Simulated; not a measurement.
# Hf2MgO2: a trial structure relaxed, part 3 of 3

Where does this trial cell of Hf2MgO2 go when cell and atoms are let free?

DFT PBE, scalar-relativistic, plane waves, PAW.

## Step 4: Final relaxation

The end of the coarse run is made exact in the group found at a tolerance of 0.06 Å and reduced to its primitive cell.

Contents of input.yaml:

```yaml
crystal:
  lattice:
    - [3.5104932297, 0.0, 0.0]
    - [-1.7552466149, 3.0401763167, 0.0]
    - [0.0, 0.0, 9.2738432164]
  atoms:
    - { symbol: Mg, position: [0.0, 0.0, 0.5] }
    - { symbol: Hf, position: [0.0, 0.0, 0.1505192462] }
    - { symbol: Hf, position: [0.0, 0.0, 0.8494807538] }
    - { symbol: O, position: [0.3333333333, 0.6666666667, 0.5] }
    - { symbol: O, position: [0.6666666667, 0.3333333333, 0.5] }
basis:
  ecutwfc: 420
kpoints:
  mp_grid: { grid: [12, 12, 4] }
hamiltonian:
  xc: pbe
scf:
  occupations: { method: gaussian, width: 0.1 }
output:
  forces: true
  stress: true
  eigenvalues: true
relax:
  adjacent_minimum: "off"
  f_tol: 0.01
  max_steps: 80
  cell: { stress_tol: 0.05 }
```

On the command line:

```bash
$ dft run input.yaml --threads 1 --pin off --max-ram 2560MiB --backend cpu --events-out ev --progress --plain --runs-dir out
```

Log:

```text
Warning: RAYON_NUM_THREADS=1 ignored (pool sized by the plan → 1); use --threads N
Engine: dft, x86_64-unknown-linux-gnu
Pseudopotentials: kind: paw
Pseudopotential: Mg, paw, valence charge 10, recommended cutoff 420 eV (normal), Mg.paw
Pseudopotential: Hf, paw, valence charge 26, recommended cutoff 420 eV (normal), Hf.paw
Pseudopotential: O, paw, valence charge 6, recommended cutoff 420 eV (normal), O.paw
Functional definition: PBE
  parameter kappa = 0.804
  parameter beta = 0.06672455060314922
  exchange = pbe_x(kappa = kappa, mu = beta*pi^2/3)
  correlation = pbe_c(beta = beta)
Crystal: 5 atoms, lattice volume = 98.975 Å³
Basis set: ecut = 420 eV, 1909 PW (Γ), exchange–correlation on 48×48×128 points (8 copies of the dense FFT grid, shifted against one another)
Bands: 45, of which v1, the nominal top of the filled ones, is band 37 counted from 1 (36 counted from 0)
Symmetry: 24 space group operations
Space group: P6/mmm (ITA 191), of the structure as read, at distance tolerance 4.6e-5 Å
k-points: 57 of 576
Non-local potential: Mg, projectors of the file, l = 0: 3, l = 1: 2, l = 2: 1
Non-local potential: Hf, projectors of the file, l = 0: 3, l = 1: 2, l = 2: 2, l = 3: 3
Non-local potential: O, projectors of the file, l = 0: 2, l = 1: 2, l = 2: 1
PAW form: soft (Blöchl's): semilocal exchange-correlation on the pseudo side does not see the compensation charge
PAW one-centre angular grid: Mg, 110 points (default); XC on 64 Gauss nodes
PAW one-centre angular grid: Hf, 590 points (default); XC on 64 Gauss nodes
PAW one-centre angular grid: O, 110 points (default); XC on 64 Gauss nodes
Initial density: superposition of atomic densities (neutral atoms: chi_scale 0, normalization atom), corrected by the library's trained network
Initial wavefunctions: pseudopotential atomic-orbital guess
Functional: x = pbe(κ = 0.804, μ = 0.2195149727645171), c = pbe(β = 0.06672455060314922)
SCF iter   1: F=—  HF=-34494.517949 eV  |F-HF|=—  |Δ(HF+E_count)|=         —  Δρ=3.20e-2  dr2=4.36e0  ethr=1.77e-3  ⟨swp⟩=5.3  Hψ=9995  notcnv=0
preconditioner: auto → Kerker (q_TF=auto, 2.599 Å⁻¹)  [metal: Δε(μ)=0.032 eV  Ē_g=11.202 eV  σ=0.100 eV  W_gap=0.18  n_scr=36 (ndim 8)  ℏωp=26.4 eV  f_vac=0.000  D(μ)=4.35/eV (n_scr^D=38)]
SCF iter   2: F=—  HF=-34494.365410 eV  |F-HF|=—  |Δ(HF+E_count)|=   1.53e-1  Δρ=9.13e-3  dr2=7.02e-1  ethr=1.77e-3  ⟨swp⟩=1.6  Hψ=3065  notcnv=0  defer=7
SCF iter   3: F=—  HF=-34494.318153 eV  |F-HF|=—  |Δ(HF+E_count)|=   4.73e-2  Δρ=6.13e-3  dr2=3.76e-1  ethr=9.48e-4  ⟨swp⟩=1.4  Hψ=2488  notcnv=0  defer=23
SCF iter   4: F=—  HF=-34494.291751 eV  |F-HF|=—  |Δ(HF+E_count)|=   2.64e-2  Δρ=5.14e-3  dr2=5.26e-2  ethr=5.08e-4  ⟨swp⟩=1.9  Hψ=2755  notcnv=0  defer=28
SCF iter   5: F=—  HF=-34494.289803 eV  |F-HF|=—  |Δ(HF+E_count)|=   1.95e-3  Δρ=9.27e-4  dr2=2.01e-3  ethr=7.11e-5  ⟨swp⟩=2.0  Hψ=3804  notcnv=0  defer=85
SCF iter   6: F=—  HF=-34494.288798 eV  |F-HF|=—  |Δ(HF+E_count)|=   1.01e-3  Δρ=9.80e-4  dr2=5.40e-3  ethr=2.71e-6  ⟨swp⟩=2.3  Hψ=4553  notcnv=0  defer=85
SCF iter   7: F=—  HF=-34494.288551 eV  |F-HF|=—  |Δ(HF+E_count)|=   2.46e-4  Δρ=2.71e-4  dr2=1.47e-4  ethr=2.71e-6  ⟨swp⟩=1.9  Hψ=2540  notcnv=0  defer=85
SCF iter   8: F=—  HF=-34494.288552 eV  |F-HF|=—  |Δ(HF+E_count)|=   1.00e-6  Δρ=1.28e-4  dr2=7.27e-5  ethr=1.99e-7  ⟨swp⟩=1.8  Hψ=2681  notcnv=0  defer=85
SCF iter   9: F=—  HF=-34494.288481 eV  |F-HF|=—  |Δ(HF+E_count)|=   7.11e-5  Δρ=1.05e-4  dr2=4.64e-5  ethr=9.82e-8  ⟨swp⟩=1.0  Hψ=2476  notcnv=0  defer=85
SCF iter  10: F=—  HF=-34494.288480 eV  |F-HF|=—  |Δ(HF+E_count)|=   1.37e-6  Δρ=3.89e-5  dr2=6.38e-6  ethr=6.27e-8  ⟨swp⟩=1.0  Hψ=2476  notcnv=0  defer=85
SCF iter  11: F=—  HF=-34494.288480 eV  |F-HF|=—  |Δ(HF+E_count)|=   2.46e-7  Δρ=6.43e-6  dr2=1.53e-7  ethr=8.62e-9  ⟨swp⟩=1.5  Hψ=2556  notcnv=0  defer=85
SCF iter  12: F=-34494.288480 eV  HF=-34494.288480 eV  |F-HF|=2.23e-9  |Δ(HF+E_count)|=   1.23e-8  Δρ=1.08e-6  dr2=1.76e-9  ethr=1.35e-10  ⟨swp⟩=9.0  Hψ=9650  notcnv=0
SCF 1 converged in 12 iterations: F = -34494.288480 eV  dr2 = 1.76e-9
relax step   1: F+E_penalty+E_count = -34494.28847971 eV  Δ(F+E_penalty+E_count) = +0.000e0 eV  max|allowed force component| = 1.045e-1 eV/Å  Δτ_max = 0.0000 Å  P = +0.135 GPa  Ω = 98.975 Å³  (12 SCF iters, dr2 threshold 1.00e-7 eV, accepted)
Crystal: 5 atoms, lattice volume = 99.177 Å³
Initial density: handed on by an earlier stage of this run
Initial wavefunctions: those handed on with the density
iter 1 solved again at ethr=3.14e-5 eV; its pass at ethr=3.10e-3 eV (dr2=2.33e-2 eV) is discarded
SCF iter   1: F=—  HF=-34494.291143 eV  |F-HF|=—  |Δ(HF+E_count)|=         —  Δρ=2.52e-3  dr2=2.31e-2  ethr=3.14e-5  ⟨swp⟩=1.0  Hψ=8085  notcnv=0
preconditioner: auto → Kerker (q_TF=auto, 2.598 Å⁻¹)  [metal: Δε(μ)=0.007 eV  Ē_g=11.122 eV  σ=0.100 eV  W_gap=0.04  n_scr=36 (ndim 8)  ℏωp=26.4 eV  f_vac=0.000  D(μ)=4.72/eV (n_scr^D=50)]
SCF iter   2: F=—  HF=-34494.289720 eV  |F-HF|=—  |Δ(HF+E_count)|=   1.42e-3  Δρ=1.09e-3  dr2=5.81e-3  ethr=3.12e-5  ⟨swp⟩=1.1  Hψ=2568  notcnv=0
SCF iter   3: F=—  HF=-34494.289230 eV  |F-HF|=—  |Δ(HF+E_count)|=   4.90e-4  Δρ=2.79e-4  dr2=2.69e-4  ethr=7.86e-6  ⟨swp⟩=2.0  Hψ=2794  notcnv=0
SCF iter   4: F=—  HF=-34494.289107 eV  |F-HF|=—  |Δ(HF+E_count)|=   1.23e-4  Δρ=1.09e-4  dr2=2.48e-5  ethr=3.63e-7  ⟨swp⟩=2.6  Hψ=4456  notcnv=0
SCF iter   5: F=—  HF=-34494.289101 eV  |F-HF|=—  |Δ(HF+E_count)|=   5.92e-6  Δρ=4.75e-5  dr2=7.68e-6  ethr=3.36e-8  ⟨swp⟩=2.0  Hψ=4489  notcnv=0
SCF iter   6: F=—  HF=-34494.289099 eV  |F-HF|=—  |Δ(HF+E_count)|=   2.72e-6  Δρ=2.14e-5  dr2=6.39e-7  ethr=1.04e-8  ⟨swp⟩=2.0  Hψ=3773  notcnv=0
SCF iter   7: F=-34494.289098 eV  HF=-34494.289098 eV  |F-HF|=1.13e-7  |Δ(HF+E_count)|=   1.50e-7  Δρ=1.04e-5  dr2=2.05e-7  ethr=6.76e-10  ⟨swp⟩=5.3  Hψ=9830  notcnv=0
SCF 2 converged in 7 iterations: F = -34494.289098 eV  dr2 = 2.05e-7
relax step   2: F+E_penalty+E_count = -34494.28909829 eV  Δ(F+E_penalty+E_count) = -6.186e-4 eV  max|allowed force component| = 4.899e-2 eV/Å  Δτ_max = 0.0124 Å  P = +0.208 GPa  Ω = 99.177 Å³  energy of the carried Pulay correction = -2.960e-4 eV  (7 SCF iters, dr2 threshold 5.00e-7 eV, accepted)
Crystal: 5 atoms, lattice volume = 99.545 Å³
Basis set: ecut = 420 eV, 1933 PW (Γ), exchange–correlation on 48×48×128 points (8 copies of the dense FFT grid, shifted against one another)
iter 1 solved again at ethr=6.18e-5 eV; its pass at ethr=3.10e-3 eV (dr2=4.57e-2 eV) is discarded
SCF iter   1: F=—  HF=-34494.291121 eV  |F-HF|=—  |Δ(HF+E_count)|=         —  Δρ=3.21e-3  dr2=4.59e-2  ethr=6.18e-5  ⟨swp⟩=1.0  Hψ=7932  notcnv=0
preconditioner: auto → Kerker (q_TF=auto, 2.597 Å⁻¹)  [metal: Δε(μ)=0.032 eV  Ē_g=11.109 eV  σ=0.100 eV  W_gap=0.18  n_scr=36 (ndim 8)  ℏωp=26.3 eV  f_vac=0.000  D(μ)=4.83/eV (n_scr^D=50)]
SCF iter   2: F=—  HF=-34494.289709 eV  |F-HF|=—  |Δ(HF+E_count)|=   1.41e-3  Δρ=1.29e-3  dr2=1.10e-2  ethr=6.18e-5  ⟨swp⟩=1.0  Hψ=2565  notcnv=0
SCF iter   3: F=—  HF=-34494.289391 eV  |F-HF|=—  |Δ(HF+E_count)|=   3.18e-4  Δρ=4.18e-4  dr2=8.15e-4  ethr=1.48e-5  ⟨swp⟩=1.0  Hψ=2565  notcnv=0
SCF iter   4: F=—  HF=-34494.289209 eV  |F-HF|=—  |Δ(HF+E_count)|=   1.82e-4  Δρ=3.03e-4  dr2=2.74e-4  ethr=1.10e-6  ⟨swp⟩=2.0  Hψ=3503  notcnv=0
SCF iter   5: F=—  HF=-34494.289100 eV  |F-HF|=—  |Δ(HF+E_count)|=   1.09e-4  Δρ=1.06e-4  dr2=1.83e-5  ethr=3.70e-7  ⟨swp⟩=2.0  Hψ=3166  notcnv=0
SCF iter   6: F=—  HF=-34494.289096 eV  |F-HF|=—  |Δ(HF+E_count)|=   4.17e-6  Δρ=3.94e-5  dr2=2.15e-6  ethr=2.47e-8  ⟨swp⟩=2.0  Hψ=4637  notcnv=0
SCF iter   7: F=—  HF=-34494.289095 eV  |F-HF|=—  |Δ(HF+E_count)|=   3.82e-7  Δρ=2.15e-5  dr2=3.08e-7  ethr=6.39e-10  ⟨swp⟩=5.6  Hψ=10567  notcnv=0
SCF iter   8: F=-34494.289095 eV  HF=-34494.289095 eV  |F-HF|=2.60e-9  |Δ(HF+E_count)|=   2.11e-7  Δρ=4.04e-6  dr2=1.90e-8  ethr=4.16e-10  ⟨swp⟩=4.8  Hψ=8977  notcnv=0
SCF 3 converged in 8 iterations: F = -34494.289095 eV  dr2 = 1.90e-8
relax step   3: F+E_penalty+E_count = -34494.28909508 eV  Δ(F+E_penalty+E_count) = +3.208e-6 eV  max|allowed force component| = 1.189e-3 eV/Å  Δτ_max = 0.0007 Å  P = +0.020 GPa  Ω = 99.545 Å³  energy of the carried Pulay correction = -8.351e-4 eV  (8 SCF iters, dr2 threshold 4.73e-7 eV, accepted)
[... 13 lines left out ...]
relax step   4: F+E_penalty+E_count = -34494.28882257 eV  Δ(F+E_penalty+E_count) = +2.725e-4 eV  max|allowed force component| = 3.851e-3 eV/Å  Δτ_max = 0.0035 Å  P = -0.052 GPa  Ω = 99.829 Å³  energy of the carried Pulay correction = -1.251e-3 eV  (8 SCF iters, dr2 threshold 3.76e-8 eV, accepted)
[... 11 lines left out ...]
relax step   5: F+E_penalty+E_count = -34494.28877136 eV  Δ(F+E_penalty+E_count) = +5.120e-5 eV  max|allowed force component| = 5.757e-5 eV/Å  Δτ_max = 0.0026 Å  P = +0.006 GPa  Ω = 99.896 Å³  energy of the carried Pulay correction = -1.349e-3 eV  (7 SCF iters, dr2 threshold 1.80e-8 eV, accepted)
[... 12 lines left out ...]
relax step   6: F+E_penalty+E_count = -34494.29052948 eV  Δ(F+E_penalty+E_count) = -1.758e-3 eV  max|allowed force component| = 6.146e-4 eV/Å  Δτ_max = 0.0000 Å  P = +0.037 GPa  Ω = 99.896 Å³  stress off target by 1.01e-1 GPa  SCF on the basis re-selected at this cell (its energy is not comparable with the rows above)  (8 SCF iters)
[... 12 lines left out ...]
relax step   7: F+E_penalty+E_count = -34494.29007769 eV  Δ(F+E_penalty+E_count) = +4.518e-4 eV  max|allowed force component| = 2.939e-3 eV/Å  Δτ_max = 0.0054 Å  P = +0.014 GPa  Ω = 100.221 Å³  energy of the carried Pulay correction = -5.912e-4 eV  (7 SCF iters, dr2 threshold 2.54e-8 eV, accepted)
iter 1 solved again at ethr=1.45e-8 eV; its pass at ethr=3.10e-3 eV (dr2=1.07e-5 eV) is discarded
SCF iter   1: F=—  HF=-34494.290702 eV  |F-HF|=—  |Δ(HF+E_count)|=         —  Δρ=6.16e-5  dr2=1.87e-7  ethr=1.45e-8  ⟨swp⟩=3.5  Hψ=17332  notcnv=0
preconditioner: auto → Kerker (q_TF=auto, 2.594 Å⁻¹)  [metal: Δε(μ)=0.020 eV  Ē_g=11.105 eV  σ=0.100 eV  W_gap=0.11  n_scr=36 (ndim 8)  ℏωp=26.2 eV  f_vac=0.000  D(μ)=4.81/eV (n_scr^D=50)]
SCF iter   2: F=—  HF=-34494.290653 eV  |F-HF|=—  |Δ(HF+E_count)|=   4.86e-5  Δρ=3.14e-5  dr2=5.12e-8  ethr=2.52e-10  ⟨swp⟩=3.0  Hψ=6266  notcnv=0
SCF iter   3: F=—  HF=-34494.290660 eV  |F-HF|=—  |Δ(HF+E_count)|=   7.16e-6  Δρ=1.41e-5  dr2=1.33e-8  ethr=6.92e-11  ⟨swp⟩=2.0  Hψ=4562  notcnv=0
SCF iter   4: F=—  HF=-34494.290662 eV  |F-HF|=—  |Δ(HF+E_count)|=   1.79e-6  Δρ=1.32e-6  dr2=1.95e-9  ethr=1.80e-11  ⟨swp⟩=2.0  Hψ=4671  notcnv=0
SCF iter   5: F=—  HF=-34494.290662 eV  |F-HF|=—  |Δ(HF+E_count)|=   2.81e-9  Δρ=6.41e-7  dr2=1.34e-9  ethr=2.63e-12  ⟨swp⟩=2.0  Hψ=4486  notcnv=0
SCF iter   6: F=—  HF=-34494.290662 eV  |F-HF|=—  |Δ(HF+E_count)|=  3.64e-10  Δρ=3.95e-7  dr2=6.92e-10  ethr=1.81e-12  ⟨swp⟩=2.2  Hψ=3857  notcnv=0
SCF iter   7: F=-34494.290662 eV  HF=-34494.290662 eV  |F-HF|=4.37e-11  |Δ(HF+E_count)|=  5.09e-10  Δρ=9.97e-8  dr2=6.44e-12  ethr=1.00e-12  ⟨swp⟩=3.9  Hψ=10077  notcnv=0
SCF 8 converged in 7 iterations: F = -34494.290662 eV  dr2 = 6.44e-12
relax step   8: F+E_penalty+E_count = -34494.29066188 eV  Δ(F+E_penalty+E_count) = -5.842e-4 eV  max|allowed force component| = 2.538e-3 eV/Å  Δτ_max = 0.0000 Å  P = +0.019 GPa  Ω = 100.221 Å³  stress off target by 4.06e-2 GPa  SCF on the basis re-selected at this cell (its energy is not comparable with the rows above)  (7 SCF iters)
basis re-selected at this cell: Δ(F+E_penalty+E_count) = -5.842e-4 eV, ΔP = +0.005 GPa vs the last step (what re-selecting the basis moved, of the pressure what is left beyond the Pulay correction that the steps carried, after the strain that the cell walked since its last selection, with what the two solves' SCF thresholds leave and, on support functions, any second-order correction that the steps lacked; it is no measure of the basis error at this ecutwfc). This SCF's stress stands 4.06e-2 GPa from its target on what of the cell is left free (relax.cell.stress_tol is 5.00e-2 GPa) and its largest allowed force component is 2.54e-3 eV/Å (relax.f_tol is 1.00e-2 eV/Å): within both
SCF converged after 7 iterations
Free energy (F): -34494.290662 eV
Harris-Foulkes:  -34494.290662 eV  (|F-HF|=4.37e-11)
Internal energy: -34494.266593 eV  (E = F + TS)
E sigma→0 (E₀):  -34494.278628 eV
Entropy (-TS):   -0.024068 eV (-4.814 meV/atom)
Fermi energy:    10.329406 eV
--- Per-component energies (eV) ---
  E_band       = -715.803430
  E_kinetic    = 1265.509929
  E_local      = -15270.053074  (includes V_loc(G=0)·N_el)
  E_nonlocal   = -2297.416501
  E_hartree    = 6792.456023
  E_xc         = -771.844164
  E_vxc        = -751.305953  (∫ρ·V_xc dr)
  E_paw        = -14459.380377  (= ΣΔE_a)
  E_vpaw       = 2752.545477  (= ΣTr[D̂ρ^β])
  E_aug_tail   = 0.004718  (compensation charges beyond the density's cutoff)
  E_ewald      = -9753.543147
  E_smearing   = -0.024068  (= −TS)
  E_closure    = -0.000000  (closes the sum)
  Σ components = -34494.290662   (vs F -34494.290662, Δ=0.00e0)
--- Forces (eV/Å), atoms counted from 1 ---
  atom   1  Mg     0.00000000     0.00000000     0.00000000
  atom   2  Hf     0.00000000     0.00000000     0.00253769
  atom   3  Hf     0.00000000     0.00000000    -0.00253769
  atom   4  O     -0.00000000     0.00000000     0.00000000
  atom   5  O      0.00000000    -0.00000000     0.00000000
  max |Σ_I F_I| component: 1.48e-16 eV/Å
--- Stress (GPa, compression-positive) ---
        0.008117       0.000000       0.000000
       -0.000000       0.008117       0.000000
        0.000000       0.000000       0.040644
  P = ⅓ Tr σ = 0.0190 GPa (0.190 kbar)
--- Band table (eV; the first three rows and the last of 57) ---
  k-point 0: bands = ["-63.5906", "-52.2630", "-52.2143", "-30.4744", "-30.2889", "-30.2889", "-21.1049", "-20.8071", "-20.8071", "-20.7398", "-20.7398", "-20.4726", "-9.3990", "-4.4005", "-2.2566", "-2.2543", "-2.2420", "-2.2420", "-2.2293", "-2.2293", "-2.2241", "-2.2232", "-2.2133", "-2.2093", "-2.2093", "-2.1699", "-2.1699", "-2.1522", "5.0058", "5.2150", "5.4294", "5.4294", "7.3313", "9.6218", "9.6218", "9.6972", "10.1226", "10.8866", "11.3667", "11.3667", "11.9480", "11.9480", "12.3162", "12.4246", "12.4246"]
  k-point 1: bands = ["-63.5906", "-52.2630", "-52.2143", "-30.4744", "-30.2889", "-30.2889", "-21.1049", "-20.8071", "-20.8071", "-20.7398", "-20.7398", "-20.4727", "-9.3989", "-4.4005", "-2.2567", "-2.2543", "-2.2420", "-2.2420", "-2.2293", "-2.2293", "-2.2241", "-2.2232", "-2.2133", "-2.2093", "-2.2093", "-2.1699", "-2.1699", "-2.1522", "4.7293", "5.4295", "5.4295", "5.6710", "7.0663", "9.6226", "9.6226", "9.8088", "10.1230", "10.8995", "11.3651", "11.3651", "11.9499", "11.9499", "12.2502", "12.4164", "12.4164"]
  k-point 2: bands = ["-63.5906", "-52.2630", "-52.2142", "-30.4744", "-30.2889", "-30.2889", "-21.1048", "-20.8071", "-20.8071", "-20.7398", "-20.7398", "-20.4727", "-9.3988", "-4.4005", "-2.2567", "-2.2543", "-2.2420", "-2.2420", "-2.2293", "-2.2293", "-2.2241", "-2.2232", "-2.2133", "-2.2093", "-2.2093", "-2.1699", "-2.1699", "-2.1522", "4.6043", "5.4295", "5.4295", "6.1303", "6.6561", "9.6236", "9.6236", "9.9131", "10.1239", "10.9121", "11.3636", "11.3636", "11.9518", "11.9518", "12.1838", "12.4083", "12.4083"]
  k-point 56: bands = ["-63.5897", "-52.2525", "-52.2041", "-30.4729", "-30.3042", "-30.3042", "-21.0704", "-20.9542", "-20.9542", "-20.8791", "-20.8791", "-20.4481", "-7.2437", "-7.2437", "-2.2516", "-2.2497", "-2.2376", "-2.2376", "-2.2330", "-2.2320", "-2.2257", "-2.2257", "-2.2176", "-2.2176", "-2.2038", "-2.1782", "-2.1782", "-2.1441", "3.5975", "7.7823", "7.7823", "8.1955", "8.1955", "9.3560", "9.3560", "9.5528", "10.6239", "10.6239", "10.7490", "10.7490", "11.9754", "12.8235", "13.0647", "13.0647", "13.9662"]
--- Relaxed structure (6 steps of the walk, 6 accepted, 2 SCFs on fresh bases) ---
  F+E_penalty+E_count = -34494.29066188 eV   max|allowed force component| = 2.538e-3 eV/Å   (the final SCF, on the basis selected at the relaxed cell)
  cell:  # Å, volume = 100.2210 Å³
    - [3.5096878540941954, 2.8860715507553436e-11, 0.0]
    - [-1.7548439270720917, 3.039478840984835, 0.0]
    - [0.0, 0.0, 9.394872792435542]
  atoms:
    - { symbol: Mg, position: [1.7239523216879138e-34, 1.984929649942056e-34, 0.49999999999999994] }
    - { symbol: Hf, position: [-8.665645285700059e-35, -3.927633742536906e-34, 0.1478719035089143] }
    - { symbol: Hf, position: [-3.1287279738501563e-34, 3.251951834963429e-34, 0.8521280964910856] }
    - { symbol: O, position: [0.33333333333333326, 0.6666666666666667, 0.49999999999999994] }
    - { symbol: O, position: [0.6666666666666666, 0.33333333333333326, 0.49999999999999994] }
```

It took 96 s on 1 thread of Intel Xeon Platinum 8375C at 2.90GHz (Ice Lake), shared host; peak memory 0.56 GiB.

The steps of the relaxation:

```csv
step,E - E(step 1) (eV/cell),largest force component (eV/Å),pressure (GPa),volume (Å³)
1,0.0000,0.1045,0.14,98.98
2,-0.0006,0.0490,0.21,99.18
3,-0.0006,0.0012,0.02,99.54
4,-0.0003,0.0039,-0.05,99.83
5,-0.0003,0.0001,0.01,99.90
6,-0.0020,0.0006,0.04,99.90
7,-0.0016,0.0029,0.01,100.22
8,-0.0022,0.0025,0.02,100.22
```

Step 1 is the start. Steps 6, 8 each repeat the geometry before them on a plane-wave basis chosen anew, so the energy can jump there without any move.

|  | before | after | change |
| --- | --- | --- | --- |
| a (Å) | 3.510 | 3.510 | 0.0 % |
| b (Å) | 3.510 | 3.510 | 0.0 % |
| c (Å) | 9.274 | 9.395 | +1.3 % |
| volume (Å³/atom) | 19.80 | 20.04 | +1.3 % |
| shortest distance (Å) | 2.027 | 2.026 | 0.0 % |
| space group (0.01 Å) | P6/mmm | P6/mmm | same |

The run keeps the 24 symmetry operations of the start, so it could not have lowered the symmetry.

## Step 5: Summary of results

The summary covers parts 1 to 3. Changes of volume or cell count from the first structure of part 1.

```
                                                              quantity                                                                       value
                                symmetry at the end (tolerance 0.05 Å)                                                space group P6/mmm (No. 191)
                                                     conventional cell  a = 3.510 Å, b = 3.510 Å, c = 9.395 Å, α = 90.00°, β = 90.00°, γ = 120.00°
                                                                volume                                                               20.04 Å³/atom
energy over the elements (uncorrected; H, N, O, F and Cl as molecules)                                                               +0.44 eV/atom
                                                       gap on the mesh                                                                none (metal)
```

**Reading.** The space group P6/mmm (No. 191) is kept, and the volume per atom grows by 9.5 % from the first guess. The formation energy is positive, so the separate elements lie lower. No finished test with a distortion of lower symmetry is shown, so the end may be a saddle point. The runs treat Hf without spin-orbit coupling.
